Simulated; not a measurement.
# HgS: how the settings move a single-point run

Question: which choices in the input matter for HgS? The cell is built on a prototype (rocksalt) and needn't be the phase found in nature.

Computed with an electronic-structure code (reference: DFT, PBE, plane waves, PAW, unless a step's input says otherwise).

1 further run of the same task is left out (it didn't finish).

### 1 The system as given

It takes space group Fm-3m (No. 225, cubic). Conventional cell: a = 5.515 Å, b = 5.515 Å, c = 5.515 Å, α = 90.00°, β = 90.00°, γ = 90.00°. Hg (site symmetry m-3m) is surrounded by 6 S at 2.76 Å. S (site symmetry m-3m) has 6 Hg at 2.76 Å as nearest neighbours.

As a file:

```cif
data_structure
_symmetry_space_group_name_H-M 'Fm-3m'
_symmetry_Int_Tables_number 225
_cell_length_a 5.5146
_cell_length_b 5.5146
_cell_length_c 5.5146
_cell_angle_alpha 90.000
_cell_angle_beta 90.000
_cell_angle_gamma 90.000
_cell_volume 167.71
loop_
_atom_site_label
_atom_site_type_symbol
_atom_site_symmetry_multiplicity
_atom_site_Wyckoff_symbol
_atom_site_fract_x
_atom_site_fract_y
_atom_site_fract_z
_atom_site_occupancy
Hg1 Hg 4 a 0.00000 0.00000 0.00000 1
S1 S 4 b 0.50000 0.00000 0.00000 1
```

### 2 Reference

File input.yaml:

```yaml
crystal:
  lattice:
    - [0.0, 2.7573210706, 2.7573210706]
    - [2.7573210706, 0.0, 2.7573210706]
    - [2.7573210706, 2.7573210706, 0.0]
  atoms:
    - { symbol: Hg, position: [0.0, 0.0, 0.0] }
    - { symbol: S, position: [0.5, 0.5, 0.5] }
kpoints:
  mp_grid: { grid: [6, 6, 6] }
hamiltonian:
  xc: pbe
scf:
  occupations: { method: fermi_dirac, width: 0.02 }
  n_extra_bands: 4
output:
  forces: true
  stress: true
  eigenvalues: true
  write_density: true
  write_potential: true
  elf: true
  volumetric_format: npy
```

Command:

```console
$ dft run input.yaml --threads 4 --pin off --max-ram 3686MiB --backend cpu --events-out ev --progress --plain --runs-dir out
```

The main lines of its log:

```text
[...]
Basis set: ecut = 420 eV, 869 PW (Γ), exchange–correlation on 54×54×54 points (8 copies of the dense FFT grid, shifted against one another)
[...]
k-points: 16 of 216
[...]
SCF iter   1: F=—  HF=-14715.413492 eV  |F-HF|=—  |Δ(HF+E_count)|=         —  Δρ=1.92e-3  dr2=1.93e-3  ethr=1.77e-3  ⟨swp⟩=5.6  Hψ=1329  notcnv=0
preconditioner: auto → none  [insulator: Δε(μ)=0.134 eV  Ē_g=11.416 eV  σ=0.020 eV  W_gap=0.84  n_scr=14 (ndim 8)  ℏωp=24.3 eV  f_vac=0.007  D(μ)=1.75/eV (n_scr^D=14)  ε∞_Penn≈5.5]
SCF iter   2: F=—  HF=-14715.414066 eV  |F-HF|=—  |Δ(HF+E_count)|=   5.74e-4  Δρ=8.32e-4  dr2=3.91e-4  ethr=7.41e-6  ⟨swp⟩=2.2  Hψ=555  notcnv=0
[...]
SCF iter   5: F=-14715.414036 eV  HF=-14715.414036 eV  |F-HF|=5.41e-9  |Δ(HF+E_count)|=   6.21e-7  Δρ=1.10e-5  dr2=3.09e-8  ethr=5.74e-9  ⟨swp⟩=2.9  Hψ=420  notcnv=0
SCF iter   6: F=-14715.414036 eV  HF=-14715.414036 eV  |F-HF|=6.44e-10  |Δ(HF+E_count)|=   1.82e-8  Δρ=1.14e-6  dr2=1.28e-10  ethr=1.19e-10  ⟨swp⟩=4.9  Hψ=1433  notcnv=0
[...]
SCF converged after 6 iterations
Free energy (F): -14715.414036 eV
[...]
E sigma→0 (E₀):  -14715.412719 eV
[...]
Fermi energy:    11.036513 eV
[...]
  P = ⅓ Tr σ = 2.3486 GPa (23.486 kbar)
[...]
```

Run time: 0.85 s. Hardware: 4 threads of Arm Neoverse N1, shared host; peak memory 0.29 GiB.

### 3 Changing settings: n_extra_bands 1

input.yaml: that of step 2 with these lines changed.

```diff
@@ -14,3 +14,3 @@
   occupations: { method: fermi_dirac, width: 0.02 }
-  n_extra_bands: 4
+  n_extra_bands: 1
 output:
@@ -19,5 +19 @@
   eigenvalues: true
-  write_density: true
-  write_potential: true
-  elf: true
-  volumetric_format: npy
```

Command:

```console
$ dft run input.yaml --threads 4 --pin off --max-ram 3686MiB --backend cpu --events-out ev --progress --plain --runs-dir out
```

Output, cut to the lines that bear on the results:

```text
Warning: RAYON_NUM_THREADS=4 ignored (pool sized by the plan → 4); use --threads N
scf.n_extra_bands = 1 over 13 filled bands (N_el = 26.0): the run solves 14 bands
[...]
Pseudopotentials: kind: paw
Pseudopotential: Hg, paw, valence charge 20, recommended cutoff 420 eV (normal), Hg.paw
Pseudopotential: S, paw, valence charge 6, recommended cutoff 420 eV (normal), S.paw
Functional definition: PBE
[...]
Crystal: 2 atoms, lattice volume = 41.927 Å³
Basis set: ecut = 420 eV, 869 PW (Γ), exchange–correlation on 54×54×54 points (8 copies of the dense FFT grid, shifted against one another)
Bands: 14, of which v1, the nominal top of the filled ones, is band 13 counted from 1 (12 counted from 0)
Symmetry: 48 space group operations
Space group: Fm-3m (ITA 225), of the structure as read, at distance tolerance 3.5e-5 Å
k-points: 16 of 216
[...]
SCF iter   1: F=—  HF=-14715.413491 eV  |F-HF|=—  |Δ(HF+E_count)|=         —  Δρ=1.88e-3  dr2=1.86e-3  ethr=1.77e-3  ⟨swp⟩=5.6  Hψ=1088  notcnv=0
[...]
SCF iter   6: F=-14715.414036 eV  HF=-14715.414036 eV  |F-HF|=2.89e-10  |Δ(HF+E_count)|=   1.19e-8  Δρ=1.14e-6  dr2=2.55e-10  ethr=3.89e-11  ⟨swp⟩=1.9  Hψ=780  notcnv=0
[...]
SCF converged after 6 iterations
Free energy (F): -14715.414036 eV
[...]
E sigma→0 (E₀):  -14715.412719 eV
Entropy (-TS):   -0.002634 eV (-1.317 meV/atom)
Fermi energy:    11.036512 eV
[...]
--- Forces (eV/Å), atoms counted from 1 ---
  atom   1  Hg    -0.00000000     0.00000000     0.00000000
  atom   2  S      0.00000000    -0.00000000    -0.00000000
[...]
--- Stress (GPa, compression-positive) ---
        2.348633       0.000000       0.000000
        0.000000       2.348633       0.000000
        0.000000      -0.000000       2.348633
  P = ⅓ Tr σ = 2.3486 GPa (23.486 kbar)
--- Band table (eV; the first three rows and the last of 16) ---
  k-point 0: bands = ["-103.2819", "-51.7564", "-51.7564", "-51.7564", "-2.4758", "4.5923", "4.5923", "4.5923", "4.6010", "4.6010", "9.6141", "9.6141", "9.6141", "10.1592"]
[...]
```

It took 0.72 s on 4 threads of Arm Neoverse N1, shared host; peak memory 0.29 GiB.

Energy and cycle count are those of the reference, so the change (band count) left the result and the number of cycles as they were.

### 4 Changing settings: pseudopotentials.kind nc

input.yaml: that of step 2 with these lines changed.

```diff
@@ -12,2 +12,3 @@
   xc: pbe
+  pseudopotentials: { kind: nc }
 scf:
@@ -19,5 +20 @@
   eigenvalues: true
-  write_density: true
-  write_potential: true
-  elf: true
-  volumetric_format: npy
```

Command:

```console
$ dft run input.yaml --threads 4 --pin off --max-ram 3686MiB --backend cpu --events-out ev --progress --plain --runs-dir out
```

Output, cut to the lines that bear on the results:

```text
Warning: RAYON_NUM_THREADS=4 ignored (pool sized by the plan → 4); use --threads N
scf.n_extra_bands = 4 over 13 filled bands (N_el = 26.0): the run solves 17 bands
[...]
Pseudopotentials: kind: nc
Pseudopotential: Hg, nc, valence charge 20, recommended cutoff 897.975746 eV (normal), Hg.nc.paw
Pseudopotential: S, nc, valence charge 6, recommended cutoff 770 eV (normal), S.nc.paw (PseudoDojo's, or run here from an input of PseudoDojo's: the run reads no file of this project's for it)
[... 1 set-up line as earlier in the session ...]
[...]
Crystal: 2 atoms, lattice volume = 41.927 Å³
Basis set: ecut = 897.975746 eV, 2637 PW (Γ), exchange–correlation on 80×80×80 points (8 copies of the dense FFT grid, shifted against one another)
Bands: 17, of which v1, the nominal top of the filled ones, is band 13 counted from 1 (12 counted from 0)
[... 1 set-up line as earlier in the session ...]
[...]
SCF iter   7: F=-4830.080232 eV  HF=-4830.080232 eV  |F-HF|=2.02e-9  |Δ(HF+E_count)|=   5.45e-7  Δρ=7.51e-6  dr2=1.10e-8  ethr=3.85e-10  ⟨swp⟩=7.6  Hψ=1886  notcnv=0
[...]
SCF converged after 7 iterations
Free energy (F): -4830.080232 eV
[...]
E sigma→0 (E₀):  -4830.078899 eV
Entropy (-TS):   -0.002665 eV (-1.332 meV/atom)
Fermi energy:    11.060294 eV
[...]
--- Forces (eV/Å), atoms counted from 1 ---
  atom   1  Hg    -0.00000000     0.00000000     0.00000000
  atom   2  S      0.00000000    -0.00000000    -0.00000000
[...]
--- Stress (GPa, compression-positive) ---
        2.345267      -0.000000       0.000000
       -0.000000       2.345267       0.000000
       -0.000000      -0.000000       2.345267
  P = ⅓ Tr σ = 2.3453 GPa (23.453 kbar)
--- Band table (eV; the first three rows and the last of 16) ---
  k-point 0: bands = ["-103.3275", "-51.7022", "-51.7022", "-51.7022", "-2.4509", "4.6223", "4.6223", "4.6223", "4.6315", "4.6315", "9.6386", "9.6386", "9.6386", "10.1788", "20.5043", "20.5043", "20.5043"]
[...]
```

It took 1.1 s on 4 threads of Arm Neoverse N1, shared host; peak memory 0.32 GiB.

After a change of potentials the difference of the totals has no physical meaning; pressure, gap, moments and forces, where computed, barely move. The two sets of potentials agree on what can be compared.

### 5 A run with other settings

input.yaml: that of step 2 with these lines changed.

```diff
@@ -15,2 +15,4 @@
   n_extra_bands: 4
+  convergence: { dr2_threshold: 0.0001 }
+  max_iter: 68
 output:
@@ -19,5 +21 @@
   eigenvalues: true
-  write_density: true
-  write_potential: true
-  elf: true
-  volumetric_format: npy
```

Command:

```console
$ dft run input.yaml --threads 4 --pin off --max-ram 3686MiB --backend cpu --events-out ev --progress --plain --runs-dir out
```

Output, cut to the lines that bear on the results:

```text
Warning: scf.convergence.dr2_threshold = 1e-4 eV is looser than this run's default, which is 1e-7 eV or tighter. The error in the forces grows as the threshold's square root, so leave the key out unless less accurate forces are enough
Warning: output.stress: scf.convergence.dr2_threshold = 1e-4 eV is looser than the 2e-10 eV advised for a printed stress (1e-10 eV for each atom of the cell: 2). What an SCF threshold leaves in a stress goes as its square root, and in the free energy as the threshold itself, and one [...]
Warning: RAYON_NUM_THREADS=4 ignored (pool sized by the plan → 4); use --threads N
scf.n_extra_bands = 4 over 13 filled bands (N_el = 26.0): the run solves 17 bands
[...]
[... 4 set-up lines as earlier in the session ...]
[...]
Crystal: 2 atoms, lattice volume = 41.927 Å³
Basis set: ecut = 420 eV, 869 PW (Γ), exchange–correlation on 54×54×54 points (8 copies of the dense FFT grid, shifted against one another)
Bands: 17, of which v1, the nominal top of the filled ones, is band 13 counted from 1 (12 counted from 0)
[... 2 set-up lines as earlier in the session ...]
k-points: 16 of 216
[...]
SCF iter   1: F=—  HF=-14715.413492 eV  |F-HF|=—  |Δ(HF+E_count)|=         —  Δρ=1.92e-3  dr2=1.93e-3  ethr=1.77e-3  ⟨swp⟩=5.6  Hψ=1329  notcnv=0
[...]
SCF iter   6: F=-14715.414036 eV  HF=-14715.414036 eV  |F-HF|=6.33e-10  |Δ(HF+E_count)|=   1.93e-8  Δρ=1.12e-6  dr2=1.26e-10  ethr=1.19e-10  ⟨swp⟩=1.0  Hψ=752  notcnv=0
[...]
SCF converged after 6 iterations
Free energy (F): -14715.414036 eV
[...]
E sigma→0 (E₀):  -14715.412719 eV
Entropy (-TS):   -0.002634 eV (-1.317 meV/atom)
Fermi energy:    11.036512 eV
[...]
--- Forces (eV/Å), atoms counted from 1 ---
  atom   1  Hg    -0.00000000    -0.00000000    -0.00000000
  atom   2  S      0.00000000    -0.00000000    -0.00000000
[...]
--- Stress (GPa, compression-positive) ---
        2.348687       0.000000      -0.000000
       -0.000000       2.348687       0.000000
       -0.000000      -0.000000       2.348687
  P = ⅓ Tr σ = 2.3487 GPa (23.487 kbar)
--- Band table (eV; the first three rows and the last of 16) ---
  k-point 0: bands = ["-103.2819", "-51.7564", "-51.7564", "-51.7564", "-2.4758", "4.5923", "4.5923", "4.5923", "4.6010", "4.6010", "9.6141", "9.6141", "9.6141", "10.1592", "20.4726", "20.4726", "20.4726"]
[...]
```

It took 0.71 s on 4 threads of Arm Neoverse N1, shared host; peak memory 0.29 GiB.

### 6 A look at that input

The program finished normally, with warnings (force scf threshold loose, stress scf threshold loose). Its log warns: «scf.convergence.dr2_threshold = 1e-4 eV is looser than this run's default, which is 1e-7 eV or tighter. The error in the forces grows as the threshold's square root ...»

The threshold asked is loose, but the program put off the close and ended at dr2 = 1.3e-10, so little accuracy was lost here.

The way back: delete scf.convergence.dr2_threshold (the default then holds).

Energy and cycle count are those of the reference, so the change (convergence setting) left the result and the number of cycles as they were.

### 7 Changing settings: ecutrho_ratio 8

input.yaml: that of step 2 with these lines changed.

```diff
@@ -15,2 +15,3 @@
   n_extra_bands: 4
+  max_iter: 99
 output:
@@ -19,5 +20,3 @@
   eigenvalues: true
-  write_density: true
-  write_potential: true
-  elf: true
-  volumetric_format: npy
+basis:
+  ecutrho_ratio: 8
```

Command:

```console
$ dft run input.yaml --threads 4 --pin off --max-ram 3686MiB --backend cpu --events-out ev --progress --plain --runs-dir out
```

Output, cut to the lines that bear on the results:

```text
Warning: RAYON_NUM_THREADS=4 ignored (pool sized by the plan → 4); use --threads N
scf.n_extra_bands = 4 over 13 filled bands (N_el = 26.0): the run solves 17 bands
[...]
[... 4 set-up lines as earlier in the session ...]
[...]
Crystal: 2 atoms, lattice volume = 41.927 Å³
Basis set: ecut = 420 eV, 869 PW (Γ), exchange–correlation on 80×80×80 points (8 copies of the dense FFT grid, shifted against one another)
Bands: 17, of which v1, the nominal top of the filled ones, is band 13 counted from 1 (12 counted from 0)
[... 2 set-up lines as earlier in the session ...]
k-points: 16 of 216
[...]
SCF iter   1: F=—  HF=-14715.413489 eV  |F-HF|=—  |Δ(HF+E_count)|=         —  Δρ=1.93e-3  dr2=1.93e-3  ethr=1.77e-3  ⟨swp⟩=5.6  Hψ=1329  notcnv=0
[...]
SCF iter   6: F=-14715.414018 eV  HF=-14715.414018 eV  |F-HF|=6.37e-10  |Δ(HF+E_count)|=   1.83e-8  Δρ=1.13e-6  dr2=1.25e-10  ethr=1.20e-10  ⟨swp⟩=2.0  Hψ=933  notcnv=0
[...]
SCF converged after 6 iterations
Free energy (F): -14715.414018 eV
[...]
E sigma→0 (E₀):  -14715.412701 eV
Entropy (-TS):   -0.002634 eV (-1.317 meV/atom)
Fermi energy:    11.036513 eV
[...]
--- Forces (eV/Å), atoms counted from 1 ---
  atom   1  Hg    -0.00000000     0.00000000    -0.00000000
  atom   2  S      0.00000000    -0.00000000     0.00000000
[...]
--- Stress (GPa, compression-positive) ---
        2.348644       0.000000       0.000000
        0.000000       2.348644       0.000000
       -0.000000      -0.000000       2.348644
  P = ⅓ Tr σ = 2.3486 GPa (23.486 kbar)
--- Band table (eV; the first three rows and the last of 16) ---
  k-point 0: bands = ["-103.2819", "-51.7564", "-51.7564", "-51.7564", "-2.4758", "4.5923", "4.5923", "4.5923", "4.6010", "4.6010", "9.6141", "9.6141", "9.6141", "10.1592", "20.4726", "20.4726", "20.4726"]
[...]
```

Wall time 0.76 s (4 threads of Arm Neoverse N1, shared host); peak memory 0.33 GiB.

Changing the numerical grids leaves the energy as it was (0.0 meV/atom).

### 8 Variant: mp_grid.grid [4, 4, 4]

input.yaml: that of step 2 with these lines changed.

```diff
@@ -9,3 +9,3 @@
 kpoints:
-  mp_grid: { grid: [6, 6, 6] }
+  mp_grid: { grid: [4, 4, 4] }
 hamiltonian:
@@ -19,5 +19 @@
   eigenvalues: true
-  write_density: true
-  write_potential: true
-  elf: true
-  volumetric_format: npy
```

Command:

```console
$ dft run input.yaml --threads 4 --pin off --max-ram 3686MiB --backend cpu --events-out ev --progress --plain --runs-dir out
```

Output, cut to the lines that bear on the results:

```text
Warning: RAYON_NUM_THREADS=4 ignored (pool sized by the plan → 4); use --threads N
scf.n_extra_bands = 4 over 13 filled bands (N_el = 26.0): the run solves 17 bands
[...]
[... 4 set-up lines as earlier in the session ...]
[...]
Crystal: 2 atoms, lattice volume = 41.927 Å³
Basis set: ecut = 420 eV, 869 PW (Γ), exchange–correlation on 54×54×54 points (8 copies of the dense FFT grid, shifted against one another)
Bands: 17, of which v1, the nominal top of the filled ones, is band 13 counted from 1 (12 counted from 0)
[... 2 set-up lines as earlier in the session ...]
k-points: 8 of 64
[...]
SCF iter   1: F=—  HF=-14715.430201 eV  |F-HF|=—  |Δ(HF+E_count)|=         —  Δρ=1.95e-3  dr2=2.50e-3  ethr=1.77e-3  ⟨swp⟩=5.6  Hψ=677  notcnv=0
[...]
SCF iter   6: F=-14715.430363 eV  HF=-14715.430363 eV  |F-HF|=8.24e-10  |Δ(HF+E_count)|=   3.28e-8  Δρ=1.13e-6  dr2=2.19e-10  ethr=2.17e-11  ⟨swp⟩=2.0  Hψ=430  notcnv=0
[...]
SCF converged after 6 iterations
Free energy (F): -14715.430363 eV
[...]
E sigma→0 (E₀):  -14715.428625 eV
Entropy (-TS):   -0.003477 eV (-1.738 meV/atom)
Fermi energy:    11.093616 eV
[...]
--- Forces (eV/Å), atoms counted from 1 ---
  atom   1  Hg    -0.00000000    -0.00000000    -0.00000000
  atom   2  S      0.00000000     0.00000000    -0.00000000
[...]
--- Stress (GPa, compression-positive) ---
        2.641382       0.000000       0.000000
        0.000000       2.641382       0.000000
        0.000000       0.000000       2.641382
  P = ⅓ Tr σ = 2.6414 GPa (26.414 kbar)
--- Band table (eV; the first three rows and the last of 8) ---
  k-point 0: bands = ["-103.2903", "-51.7631", "-51.7631", "-51.7631", "-2.4645", "4.5887", "4.5887", "4.5887", "4.5984", "4.5984", "9.6257", "9.6257", "9.6257", "10.1653", "20.4782", "20.4782", "20.4782"]
[...]
```

Wall time 0.54 s (4 threads of Arm Neoverse N1, shared host); peak memory 0.28 GiB.

Changing the k-point mesh moves the energy by -8.2 meV/atom. The energy is not variational in the mesh, so the sign tells nothing.

### 9 Variant: symmetry.detect false

input.yaml: that of step 2 with these lines changed.

```diff
@@ -8,2 +8,3 @@
     - { symbol: S, position: [0.5, 0.5, 0.5] }
+  symmetry: { detect: false }
 kpoints:
@@ -19,5 +20 @@
   eigenvalues: true
-  write_density: true
-  write_potential: true
-  elf: true
-  volumetric_format: npy
```

Command:

```console
$ dft run input.yaml --threads 4 --pin off --max-ram 3686MiB --backend cpu --events-out ev --progress --plain --runs-dir out
```

Output, cut to the lines that bear on the results:

```text
Warning: RAYON_NUM_THREADS=4 ignored (pool sized by the plan → 4); use --threads N
scf.n_extra_bands = 4 over 13 filled bands (N_el = 26.0): the run solves 17 bands
[...]
[... 4 set-up lines as earlier in the session ...]
[...]
Crystal: 2 atoms, lattice volume = 41.927 Å³
Basis set: ecut = 420 eV, 869 PW (Γ), exchange–correlation on 54×54×54 points (8 copies of the dense FFT grid, shifted against one another)
Bands: 17, of which v1, the nominal top of the filled ones, is band 13 counted from 1 (12 counted from 0)
Symmetry: 1 space group operations
k-points: 112 of 216 (time reversal used)
[...]
SCF iter   1: F=—  HF=-14715.413536 eV  |F-HF|=—  |Δ(HF+E_count)|=         —  Δρ=1.92e-3  dr2=1.92e-3  ethr=1.77e-3  ⟨swp⟩=5.7  Hψ=9295  notcnv=0
[...]
SCF iter   6: F=-14715.414036 eV  HF=-14715.414036 eV  |F-HF|=6.49e-10  |Δ(HF+E_count)|=   1.81e-8  Δρ=1.14e-6  dr2=1.31e-10  ethr=1.18e-10  ⟨swp⟩=2.0  Hψ=6517  notcnv=0
[...]
SCF converged after 6 iterations
Free energy (F): -14715.414036 eV
[...]
E sigma→0 (E₀):  -14715.412719 eV
Entropy (-TS):   -0.002634 eV (-1.317 meV/atom)
Fermi energy:    11.036513 eV
[...]
--- Forces (eV/Å), atoms counted from 1 ---
  atom   1  Hg     0.00000004    -0.00000004    -0.00000044
  atom   2  S     -0.00000005     0.00000003     0.00000041
[...]
--- Stress (GPa, compression-positive) ---
        2.348649      -0.000001      -0.000001
       -0.000001       2.348644      -0.000001
       -0.000001      -0.000001       2.348642
  P = ⅓ Tr σ = 2.3486 GPa (23.486 kbar)
--- Band table (eV; the first three rows and the last of 112) ---
  k-point 0: bands = ["-103.2819", "-51.7564", "-51.7564", "-51.7564", "-2.4758", "4.5923", "4.5923", "4.5923", "4.6010", "4.6010", "9.6141", "9.6141", "9.6141", "10.1592", "20.4726", "20.4726", "20.4726"]
[...]
```

Wall time 2.9 s (4 threads of Arm Neoverse N1, shared host); peak memory 0.39 GiB.

Energy and cycle count are those of the reference, so the change (use of symmetry) left the result and the number of cycles as they were.

### 10 All runs together

```
                        run     ending   energy change  pressure (GPa)  gap (eV)  force (eV/Å)  cycles    time
                  reference  converged               0             2.3      0.00          0.00       6  0.85 s
         1: n_extra_bands 1  converged    0.0 meV/atom             2.3      0.00          0.00       6  0.72 s
2: pseudopotentials.kind nc  converged  not comparable             2.3      0.00          0.00       7   1.1 s
    3: dr2_threshold 0.0001  converged    0.0 meV/atom             2.3      0.00          0.00       6  0.71 s
         4: ecutrho_ratio 8  converged    0.0 meV/atom             2.3      0.00          0.00       6  0.76 s
  5: mp_grid.grid [4, 4, 4]  converged   -8.2 meV/atom             2.6      0.00          0.00       6  0.54 s
   6: symmetry.detect false  converged    0.0 meV/atom             2.3      0.00          0.00       6   2.9 s
```

Times don't compare one to one where runs were asked for different outputs or read a saved state (see the inputs); cycles may leave out searches for a lower state.

Residual by cycle in the longest SCF loop of each run; runs are numbered as in the table. The quantity is the density residual dr2, in eV.

```
cycle  reference    run 1    run 2    run 3    run 4    run 5    run 6
    1    0.00193  0.00186    0.298  0.00193  0.00193   0.0025  0.00192
    2     3.9e-4   2.4e-4   0.0448   3.9e-4   3.9e-4   2.4e-4   3.9e-4
    3     3.2e-5   1.2e-5  0.00801   3.2e-5   3.2e-5   5.6e-6   3.2e-5
    4     1.5e-6   1.3e-6  0.00193   1.5e-6   1.5e-6   1.0e-6   1.5e-6
    5     3.1e-8   1.0e-8   7.0e-5   3.1e-8   3.1e-8   5.7e-9   3.1e-8
    6    1.3e-10  2.5e-10   4.3e-6  1.3e-10  1.3e-10  2.2e-10  1.3e-10
    7          -        -   1.1e-8        -        -        -        -
```

Of the converged runs whose energies compare with the reference's, «mp_grid.grid [4, 4, 4]» moves the energy most (-8.2 meV/atom). Semilocal functionals close small gaps, so the missing gap need not be the real solid's. Of the variants the dearest is «symmetry.detect false» (2.9 s), the cheapest «mp_grid.grid [4, 4, 4]» (0.54 s), on a shared host.
